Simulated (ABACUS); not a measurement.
# ZrB (Fm-3m) in ABACUS: a series of runs

One crystal, ZrB, is run at these levels: PBE; tasks: equation of state.

All numbers are computed with ABACUS 3.10.1; they aren't measurements. Logs are shortened: lines on timing, memory, paths and dates and some standing lists are left out, and cuts for length are marked.

## 1. Starting point

Symmetry: Fm-3m, No. 225, cubic system. The conventional cell has a = 4.650 Å, b = 4.650 Å, c = 4.650 Å, α = 90.00°, β = 90.00°, γ = 90.00°. Zr (site symmetry m-3m) has 6 B at 2.33 Å as nearest neighbours. Around B (site symmetry m-3m) lie 6 Zr at 2.33 Å.

## 2. Equation of state, PBE, 11.81 Å³/atom (volume scaled by 0.94)

INPUT reads:

```
INPUT_PARAMETERS
suffix              ZrB
calculation         scf
basis_type          lcao
pseudo_dir          ./
orbital_dir         ./
symmetry            1
dft_functional      pbe
ecutwfc             100
pseudo_rcut         10
nspin               1
nbands              12
ks_solver           genelpa
smearing_method     fd
smearing_sigma      0.00367493
scf_thr             1e-07
scf_nmax            100
mixing_type         broyden
mixing_beta         0.7
cal_force           1
cal_stress          1
out_mul             1
```

STRU reads:

```
ATOMIC_SPECIES
Zr 91.2240 Zr.upf
B 10.8100 B.upf

NUMERICAL_ORBITAL
Zr_confined-atom_8au_4s3p3d1f.orb
B_confined-atom_7au_3s3p2d1f.orb

LATTICE_CONSTANT
1.8897261246

LATTICE_VECTORS
0.0000000000 2.2775377028 2.2775377028
2.2775377028 0.0000000000 2.2775377028
2.2775377028 2.2775377028 0.0000000000

ATOMIC_POSITIONS
Direct

Zr
0.0
1
0.0000000000 0.0000000000 0.0000000000 1 1 1

B
0.0
1
0.5000000000 0.5000000000 0.5000000000 1 1 1
```

KPT reads:

```
K_POINTS
0
Gamma
10 10 10 0 0 0
```

Potentials or basis: PseudoDojo NC SR 0.4.1 PBE standard, TZDP LCAO (the cutoffs set its grid).

Command:

```
> OMP_NUM_THREADS=1 mpirun -np 4 abacus > log
```

running log:

```text
ABACUS v3.10.1

               Atomic-orbital Based Ab-initio Computation at UStc

 ------------------------------------------------------------------------------------

 READING GENERAL INFORMATION
                           global_out_dir = OUT.ZrB/
                           global_in_card = INPUT
                               pseudo_dir = ./
[... 8 lines left out ...]

 READING ATOM TYPE 1
                               atom label = Zr
                      L=0, number of zeta = 4
                      L=1, number of zeta = 3
                      L=2, number of zeta = 3
                      L=3, number of zeta = 1
             number of atom for this type = 1

 READING ATOM TYPE 2
                               atom label = B
                      L=0, number of zeta = 3
                      L=1, number of zeta = 3
                      L=2, number of zeta = 2
                      L=3, number of zeta = 1
             number of atom for this type = 1

                        TOTAL ATOM NUMBER = 2
DIRECT COORDINATES
    atom                   x                   y                   z     mag                  vx                  vy                  vz
taud_Zr1            0.0000000000        0.0000000000        0.0000000000  0.0000        0.0000000000        0.0000000000        0.0000000000
taud_B1            0.5000000000        0.5000000000        0.5000000000  0.0000        0.0000000000        0.0000000000        0.0000000000

                          Volume (Bohr^3) = 159.45
                             Volume (A^3) = 23.628

 Lattice vectors: (Cartesian coordinate: in unit of a_0)
                   +0            +2.27754            +2.27754
             +2.27754                  +0            +2.27754
             +2.27754            +2.27754                  +0
 Reciprocal vectors: (Cartesian coordinate: in unit of 2 pi/a_0)
            -0.219535           +0.219535           +0.219535
            +0.219535           -0.219535           +0.219535
            +0.219535           +0.219535           -0.219535
 The esolver type has been set to : ksdft_lcao

                PAO radial cut off (Bohr) = 10

 Read in pseudopotential file is Zr.upf
                     pseudopotential type = NC
          exchange-correlation functional = PBE
                 nonlocal core correction = 1
                        valence electrons = 12
                                     lmax = 2
                           number of zeta = 4
                     number of projectors = 6
                           L of projector = 0
[... 5 lines left out ...]
                PAO radial cut off (Bohr) = 10

 Read in pseudopotential file is B.upf
                     pseudopotential type = NC
          exchange-correlation functional = PBE
                 nonlocal core correction = 1
                        valence electrons = 3
                                     lmax = 1
                           number of zeta = 2
                     number of projectors = 4
                           L of projector = 0
                           L of projector = 0
                           L of projector = 1
                           L of projector = 1
     initial pseudo atomic orbital number = 14

 SETUP THE ELECTRONS NUMBER
            electron number of element Zr = 12
      total electron number of element Zr = 12
             electron number of element B = 3
       total electron number of element B = 3
            AUTOSET number of electrons:  = 15
                           occupied bands = 8
                                   NLOCAL = 64
                                   NBANDS = 12
                                   NBANDS = 12
                                   NLOCAL = 64

%%%%%%%%%%%%%%%%%%%%%%%%%%%%%%%%%%%%%%%%%%%%%%%%%%%%%%%%%%%%%%%%%%%%%%%%%%%%%%%%%%%%%%%%%%%%%%%%%%%%%%%%%%
 Warning: the number of valence electrons in pseudopotential > 4 for Zr: [Kr] 4d2 5s2
 Pseudopotentials with additional electrons can yield (more) accurate outcomes, but may be less efficient.
 If you're confident that your chosen pseudopotential is appropriate, you can safely ignore this warning.
%%%%%%%%%%%%%%%%%%%%%%%%%%%%%%%%%%%%%%%%%%%%%%%%%%%%%%%%%%%%%%%%%%%%%%%%%%%%%%%%%%%%%%%%%%%%%%%%%%%%%%%%%%

 SETUP THE PLANE WAVE BASIS
 energy cutoff for charge/potential (unit:Ry) = 400
            fft grid for charge/potential = [ 40, 40, 40 ]
                        fft grid division = [ 5, 5, 5 ]
        big fft grid for charge/potential = [ 8, 8, 8 ]
                                     nbxx = 128
                                     nrxx = 16000

 SETUP PLANE WAVES FOR CHARGE/POTENTIAL
[... 67 lines left out ...]
                               nkstot_ibz = 47
K-POINTS REDUCTION ACCORDING TO SYMMETRY
     IBZ    DIRECT_X    DIRECT_Y    DIRECT_Z  WEIGHT  ibz2bz
       1  0.00000000  0.00000000  0.00000000  0.0010       0
       2  0.10000000  0.10000000  0.10000000  0.0080       1
       3  0.20000000  0.20000000  0.20000000  0.0080       2
       4  0.30000000  0.30000000  0.30000000  0.0080       3
       5  0.40000000  0.40000000  0.40000000  0.0080       4
       6  0.50000000  0.50000000  0.50000000  0.0040       5
[... 22 lines left out ...]
      29  0.50000000  0.50000000  0.10000000  0.0240      45
      30 -0.20000000  0.40000000  0.40000000  0.0120      46
[... 17 further k points ...]

                               nkstot now = 47
[... K-POINTS DIRECT COORDINATES: 47 rows ...]

           k-point number in this process = 47
       minimum distributed K point number = 47
[... stars of the k points ...]

[... K-POINTS CARTESIAN COORDINATES: 47 rows ...]

[... K-POINTS DIRECT COORDINATES: 47 rows ...]

 SETUP PLANE WAVES FOR WAVE FUNCTIONS
     energy cutoff for wavefunc (unit:Ry) = 100
              fft grid for wave functions = [ 40, 40, 40 ]
                    number of plane waves = 3695
                         number of sticks = 313

 PARALLEL PW FOR WAVE FUNCTIONS
     PROC   COLUMNS(POT)             PW
        1             78            923
        2             78            923
        3             78            924
        4             79            925
 --------------- sum -------------------
        4            313           3695

 SET NONLOCAL PSEUDOPOTENTIAL PROJECTORS
 SET NONLOCAL PSEUDOPOTENTIAL PROJECTORS
 max number of nonlocal projetors among all species is 6

 -------------------------------------------
 SELF-CONSISTENT
 -------------------------------------------

 SETUP SEARCHING RADIUS FOR PROGRAM TO SEARCH ADJACENT ATOMS
                  longest orb rcut (Bohr) = 8
   longest nonlocal projector rcut (Bohr) = 1.58
                     search radius (Bohr) = 19.2
              searching radius is (Bohr)) = 19.2
         searching radius unit is (Bohr)) = 1.89
                         PeriodicBoundary = 1
                        Radius(unit:lat0) = 10.1
                                   glayer = [ 5, 5, 5 ]
                             glayer_minus = [ 4, 4, 4 ]

Find the coordinate range of the input atom(unit:lat0).
                                  min_tau = [ -18.2, -18.2, -18.2 ]
                                  max_tau = [ 20.5, 20.5, 20.5 ]
                                BoxNumber = [ 9, 9, 9 ]

 SETUP EXTENDED REAL SPACE GRID FOR GRID INTEGRATION
                          real space grid = [ 40, 40, 40 ]
                 big cell numbers in grid = [ 8, 8, 8 ]
             meshcell numbers in big cell = [ 5, 5, 5 ]
                        extended fft grid = [ 13, 13, 13 ]
                dimension of extened grid = [ 35, 35, 35 ]
                            UnitCellTotal = 125
              Atom number in sub-FFT-grid = 2
    Local orbitals number in sub-FFT-grid = 64
                                ParaV.nnr = 93552
                                 init_chg = atomic

 LCAO ALGORITHM --------------- ION=   1  ELEC=   1--------------------------------

 Density error is 0.100186612628
----------------------------------------------------------
     Energy           Rydberg                 eV
----------------------------------------------------------
 E_KohnSham     -107.0546858014      -1456.5537244994
 E_Harris       -108.4440150202      -1475.4565182727
 E_Fermi        1.1362010370         15.4588081772
----------------------------------------------------------
[... 69 lines left out ...]
 Density error is 8.57001651227e-08
----------------------------------------------------------
     Energy           Rydberg                 eV
----------------------------------------------------------
 E_KohnSham     -107.1177742080      -1457.4120863067
 E_KS(sigma->0) -107.1174969088      -1457.4083134576
 E_Harris       -107.1177742113      -1457.4120863508
 E_band         -1.7190592325        -23.3890007615
 E_one_elec     -5.6020499888        -76.2198003284
 E_Hartree      11.8939830776        161.8259417709
 E_xc           -22.8005665031       -310.2176220701
 E_Ewald        -90.6085861954       -1232.7930599809
 E_entropy(-TS) -0.0005545984        -0.0075456982
 E_descf        0.0000000000         0.0000000000
 E_exx          0.0000000000         0.0000000000
 E_Fermi        1.1526706916         15.6828893232
----------------------------------------------------------

 charge density convergence is achieved
 final etot is -1457.4120863 eV
 EFERMI = 15.682889323 eV

 STATE ENERGY(eV) AND OCCUPATIONS    NSPIN == 1
 1/47 kpoint (Cartesian) = 0.0000 0.0000 0.0000 (685 pws)
       1       -30.8478     0.00200000
       2       -8.53730     0.00200000
       3       -8.53730     0.00200000
       4       -8.53730     0.00200000
       5        7.28144     0.00200000
       6        17.6729    1.03809e-20
       7        17.6729    1.03809e-20
       8        17.6729    1.03809e-20
       9        19.6174    1.33790e-37
      10        19.6174    1.33790e-37
      11        19.6649    5.16989e-38
      12        19.6649    5.16989e-38
[... 57 lines left out ...]
 6/47 kpoint (Cartesian) = 0.10977 0.10977 0.10977 (677 pws)
       1       -30.6898     0.00800000
       2       -9.71250     0.00800000
       3       -8.64948     0.00800000
       4       -8.64948     0.00800000
       5        11.3328     0.00800000
       6        12.3806     0.00800000
       7        14.1455     0.00800000
       8        14.1455     0.00800000
       9        21.8507    2.13905e-56
      10        21.8507    2.13905e-56
      11        23.6145    1.02267e-71
      12        24.3179    7.95163e-78

[... levels at 41 further k points ...]

 correction force for each atom along direction 1 is -5.81874e-15
 correction force for each atom along direction 2 is 2.26523e-14
 correction force for each atom along direction 3 is 3.18200e-14
------------------------------------------------------------------------------------------
 TOTAL-FORCE (eV/Angstrom)
------------------------------------------------------------------------------------------
                       Zr1         0.0000000000         0.0000000000         0.0000000000
                        B1         0.0000000000         0.0000000000         0.0000000000
------------------------------------------------------------------------------------------

----------------------------------------------------------------
 TOTAL-STRESS (KBAR)
----------------------------------------------------------------
       542.1908828002        -0.0000000000         0.0000000000
        -0.0000000000       542.1908828002         0.0000000000
         0.0000000000        -0.0000000000       542.1908828002
----------------------------------------------------------------
 TOTAL-PRESSURE: 542.190883 KBAR

 --------------------------------------------
 !FINAL_ETOT_IS -1457.4120863066518723 eV
 --------------------------------------------
```

Wall time 17 s (4 MPI ranks of AMD EPYC 7B13 (Zen 3), shared host); peak memory 0.6 GiB.

What came out:

- Free energy: -1457.4121 eV
- Pressure: 54.2 GPa
- Band gap on the k mesh: none (metal or under the smearing width)
- Mulliken charges: Zr +0.95; B -0.95 e

Caveat: the atomic orbitals were generated for these runs and aren't a published set; Mulliken charges move with the basis; the basis of atomic orbitals isn't converged, which shifts pressures, moduli and gaps.

## 3. Equation of state, PBE, 12.07 Å³/atom (volume scaled by 0.96)

INPUT is that of step 2.

Edit STRU of step 2 so:

```diff
@@ -12,5 +12,5 @@
 LATTICE_VECTORS
-0.0000000000 2.2775377028 2.2775377028
-2.2775377028 0.0000000000 2.2775377028
-2.2775377028 2.2775377028 0.0000000000
+0.0000000000 2.2935772291 2.2935772291
+2.2935772291 0.0000000000 2.2935772291
+2.2935772291 2.2935772291 0.0000000000
```

KPT is that of step 2.

Potentials or basis: PseudoDojo NC SR 0.4.1 PBE standard, TZDP LCAO (the cutoffs set its grid).

Command:

```
> OMP_NUM_THREADS=1 mpirun -np 4 abacus > log
```

Wall time 21 s (4 MPI ranks of AMD EPYC 7B13 (Zen 3), shared host); peak memory 0.56 GiB.

The run converged. Its results:

| Quantity | Value |
| --- | --- |
| Free energy | -1457.5711 eV |
| Pressure | 47.2 GPa |
| Band gap on the k mesh | none (metal or under the smearing width) |
| Mulliken charges | Zr +0.97; B -0.97 e |

Caveat: the atomic orbitals were generated for these runs and aren't a published set; Mulliken charges move with the basis; the basis of atomic orbitals isn't converged, which shifts pressures, moduli and gaps.

## 4. Equation of state, PBE, 12.32 Å³/atom (volume scaled by 0.98)

INPUT is that of step 3.

Edit STRU of step 3 so:

```diff
@@ -12,5 +12,5 @@
 LATTICE_VECTORS
-0.0000000000 2.2935772291 2.2935772291
-2.2935772291 0.0000000000 2.2935772291
-2.2935772291 2.2935772291 0.0000000000
+0.0000000000 2.3093955030 2.3093955030
+2.3093955030 0.0000000000 2.3093955030
+2.3093955030 2.3093955030 0.0000000000
```

KPT is that of step 3.

Command:

```
> OMP_NUM_THREADS=1 mpirun -np 4 abacus > log
```

Run time: 20 s. Hardware: 4 MPI ranks of AMD EPYC 7B13 (Zen 3), shared host; peak memory 0.6 GiB.

It converged, with:

```
Free energy            : -1457.7090 eV
Pressure               : 40.8 GPa
Band gap on the k mesh : none (metal or under the smearing width)
Mulliken charges       : Zr +0.98; B -0.98 e
```

Caveat: the atomic orbitals were generated for these runs and aren't a published set; Mulliken charges move with the basis; the basis of atomic orbitals isn't converged, which shifts pressures, moduli and gaps.

## 5. Equation of state, PBE, 12.57 Å³/atom

INPUT is that of step 4.

Edit STRU of step 4 so:

```diff
@@ -12,5 +12,5 @@
 LATTICE_VECTORS
-0.0000000000 2.3093955030 2.3093955030
-2.3093955030 0.0000000000 2.3093955030
-2.3093955030 2.3093955030 0.0000000000
+0.0000000000 2.3250000000 2.3250000000
+2.3250000000 0.0000000000 2.3250000000
+2.3250000000 2.3250000000 0.0000000000
```

KPT is that of step 4.

Command:

```
> OMP_NUM_THREADS=1 mpirun -np 4 abacus > log
```

It took 19 s on 4 MPI ranks of AMD EPYC 7B13 (Zen 3), shared host; peak memory 0.6 GiB.

The run converged. Its results:

```
Free energy            : -1457.8275 eV
Pressure               : 34.8 GPa
Band gap on the k mesh : none (metal or under the smearing width)
Mulliken charges       : Zr +0.98; B -0.98 e
```

Caveat: the atomic orbitals were generated for these runs and aren't a published set; Mulliken charges move with the basis; the basis of atomic orbitals isn't converged, which shifts pressures, moduli and gaps.

## 6. Equation of state, PBE, 12.82 Å³/atom (volume scaled by 1.02)

INPUT is that of step 5.

Edit STRU of step 5 so:

```diff
@@ -12,5 +12,5 @@
 LATTICE_VECTORS
-0.0000000000 2.3250000000 2.3250000000
-2.3250000000 0.0000000000 2.3250000000
-2.3250000000 2.3250000000 0.0000000000
+0.0000000000 2.3403977997 2.3403977997
+2.3403977997 0.0000000000 2.3403977997
+2.3403977997 2.3403977997 0.0000000000
```

KPT is that of step 5.

Potentials or basis: PseudoDojo NC SR 0.4.1 PBE standard, TZDP LCAO (the cutoffs set its grid).

Command:

```
> OMP_NUM_THREADS=1 mpirun -np 4 abacus > log
```

It took 20 s on 4 MPI ranks of AMD EPYC 7B13 (Zen 3), shared host; peak memory 0.6 GiB.

It converged, with:

```yaml
Free_energy: -1457.9281 eV
Pressure: 29.4 GPa
Band_gap_on_the_k_mesh: none (metal or under the smearing width)
Mulliken_charges: Zr +0.98; B -0.98 e
```

Caveat: the atomic orbitals were generated for these runs and aren't a published set; Mulliken charges move with the basis; the basis of atomic orbitals isn't converged, which shifts pressures, moduli and gaps.

## 7. Equation of state, PBE, 13.07 Å³/atom (volume scaled by 1.04)

INPUT is that of step 6.

Edit STRU of step 6 so:

```diff
@@ -12,5 +12,5 @@
 LATTICE_VECTORS
-0.0000000000 2.3403977997 2.3403977997
-2.3403977997 0.0000000000 2.3403977997
-2.3403977997 2.3403977997 0.0000000000
+0.0000000000 2.3555956139 2.3555956139
+2.3555956139 0.0000000000 2.3555956139
+2.3555956139 2.3555956139 0.0000000000
```

KPT is that of step 6.

Command:

```
> OMP_NUM_THREADS=1 mpirun -np 4 abacus > log
```

Run time: 25 s. Hardware: 4 MPI ranks of AMD EPYC 7B13 (Zen 3), shared host; peak memory 0.56 GiB.

It converged, with:

```
Free energy            : -1458.0123 eV
Pressure               : 24.4 GPa
Band gap on the k mesh : none (metal or under the smearing width)
Mulliken charges       : Zr +0.96; B -0.96 e
```

Caveat: the atomic orbitals were generated for these runs and aren't a published set; Mulliken charges move with the basis; the basis of atomic orbitals isn't converged, which shifts pressures, moduli and gaps.

## 8. Equation of state, PBE, 13.32 Å³/atom (volume scaled by 1.06)

INPUT is that of step 7.

Edit STRU of step 7 so:

```diff
@@ -12,5 +12,5 @@
 LATTICE_VECTORS
-0.0000000000 2.3555956139 2.3555956139
-2.3555956139 0.0000000000 2.3555956139
-2.3555956139 2.3555956139 0.0000000000
+0.0000000000 2.3705998121 2.3705998121
+2.3705998121 0.0000000000 2.3705998121
+2.3705998121 2.3705998121 0.0000000000
```

KPT is that of step 7.

Command:

```
> OMP_NUM_THREADS=1 mpirun -np 4 abacus > log
```

Wall time 23 s (4 MPI ranks of AMD EPYC 7B13 (Zen 3), shared host); peak memory 0.56 GiB.

The run converged. Its results:

```
Free energy            : -1458.0815 eV
Pressure               : 19.8 GPa
Band gap on the k mesh : none (metal or under the smearing width)
Mulliken charges       : Zr +0.95; B -0.95 e
```

Caveat: the atomic orbitals were generated for these runs and aren't a published set; Mulliken charges move with the basis; the basis of atomic orbitals isn't converged, which shifts pressures, moduli and gaps.

## 9. Equation of state, PBE

Potentials or basis: PseudoDojo NC SR 0.4.1 PBE standard, TZDP LCAO (the cutoffs set its grid).

This step only gathers the single runs of the series.

Results:

| Property | Result |
| --- | --- |
| Equilibrium volume | outside the volumes run |

Energy against volume, from the lowest point:
```
volume (Å³/atom)  energy (meV/atom)
          11.814             334.69
          12.065             255.19
          12.317             186.22
          12.568             126.99
          12.819              76.70
          13.071              34.61
          13.322               0.00
```

Caveat: the atomic orbitals were generated for these runs and aren't a published set; the basis of atomic orbitals isn't converged, which shifts pressures, moduli and gaps.
